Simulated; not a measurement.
# Sc2Au: a closer look at a trial structure

Program: an electronic-structure code. Level of theory: DFT PBE, scalar-relativistic, plane waves, PAW. These are calculated values, not measurements.

## 1. The starting structure

The structure is trigonal, space group P-3m1 (No. 164). The conventional cell has a = 3.427 Å, b = 3.427 Å, c = 6.774 Å, α = 90.00°, β = 90.00°, γ = 120.00°. Around Sc (site symmetry 3m) lie 3 Au at 2.86 Å. Au (site symmetry -3m) is surrounded by 6 Sc at 2.86 Å.

Coordinates:

```xyz
3
Lattice="3.4274 0.0000 0.0000 -1.7137 2.9682 0.0000 0.0000 0.0000 6.7742" Properties=species:S:1:pos:R:3 pbc="T T T"
Sc    1.7137    0.9894    4.7103
Sc    0.0000    1.9788    2.0639
Au    0.0000    0.0000    0.0000
```

It is the end of an earlier relaxation with the same method, from an invented guess; it needn't be the stable form of this composition. At a tolerance of 0.05 Å it has space group P-3m1 (No. 164); it has 22.97 Å³/atom, an uncorrected energy of -0.31 eV/atom over the elements.

## 2. Electronic structure at the relaxed geometry

File input.yaml:

```yaml
crystal:
  lattice:
    - [3.4273504191, 0.0, 0.0]
    - [-1.7136752096, 2.9681725306, 0.0]
    - [0.0, 0.0, 6.7742353824]
  atoms:
    - { symbol: Sc, position: [0.6666666667, 0.3333333333, 0.6953282506], spin: 0.22 }
    - { symbol: Sc, position: [0.3333333333, 0.6666666667, 0.3046717494], spin: 0.22 }
    - { symbol: Au, position: [0.0, 0.0, 0.0] }
basis:
  ecutwfc: 420
kpoints:
  mp_grid: { grid: [18, 18, 8] }
  band_path:
    path:
      - [[0.0, 0.0, 0.0], [0.5, 0.0, 0.0], [0.33333333, 0.33333333, 0.0], [0.0, 0.0, 0.0], [0.0, 0.0, 0.5], [0.5, 0.0, 0.5], [0.33333333, 0.33333333, 0.5], [0.0, 0.0, 0.5]]
      - [[0.5, 0.0, 0.5], [0.5, 0.0, 0.0]]
      - [[0.33333333, 0.33333333, 0.5], [0.33333333, 0.33333333, 0.0]]
    npoints: 14
hamiltonian:
  xc: pbe
scf:
  occupations: { method: gaussian, width: 0.1 }
  n_extra_bands: 7
output:
  forces: true
  stress: true
  eigenvalues: true
  populations: true
  dos: { projected: true, de: 0.02, nscf_kmesh: { grid: [22, 22, 10] } }
  bader: true
  write_density: true
  write_potential: true
  elf: true
  volumetric_format: npy
magnetization:
  spin_polarized: true
checkpoint:
  read: start.run
  write: ck
  compress: false
  write_wavefunctions: false
  write_every: 100000
```

On the command line:

```
$ dft run input.yaml --threads 1 --pin off --max-ram 2048MiB --backend cpu --events-out ev --progress --plain --runs-dir out
```

**Question.** How long does this run take on 1 thread of Arm Neoverse V1, shared host, and how much memory does it need?

About 1.8 min, with a peak of 0.96 GiB.
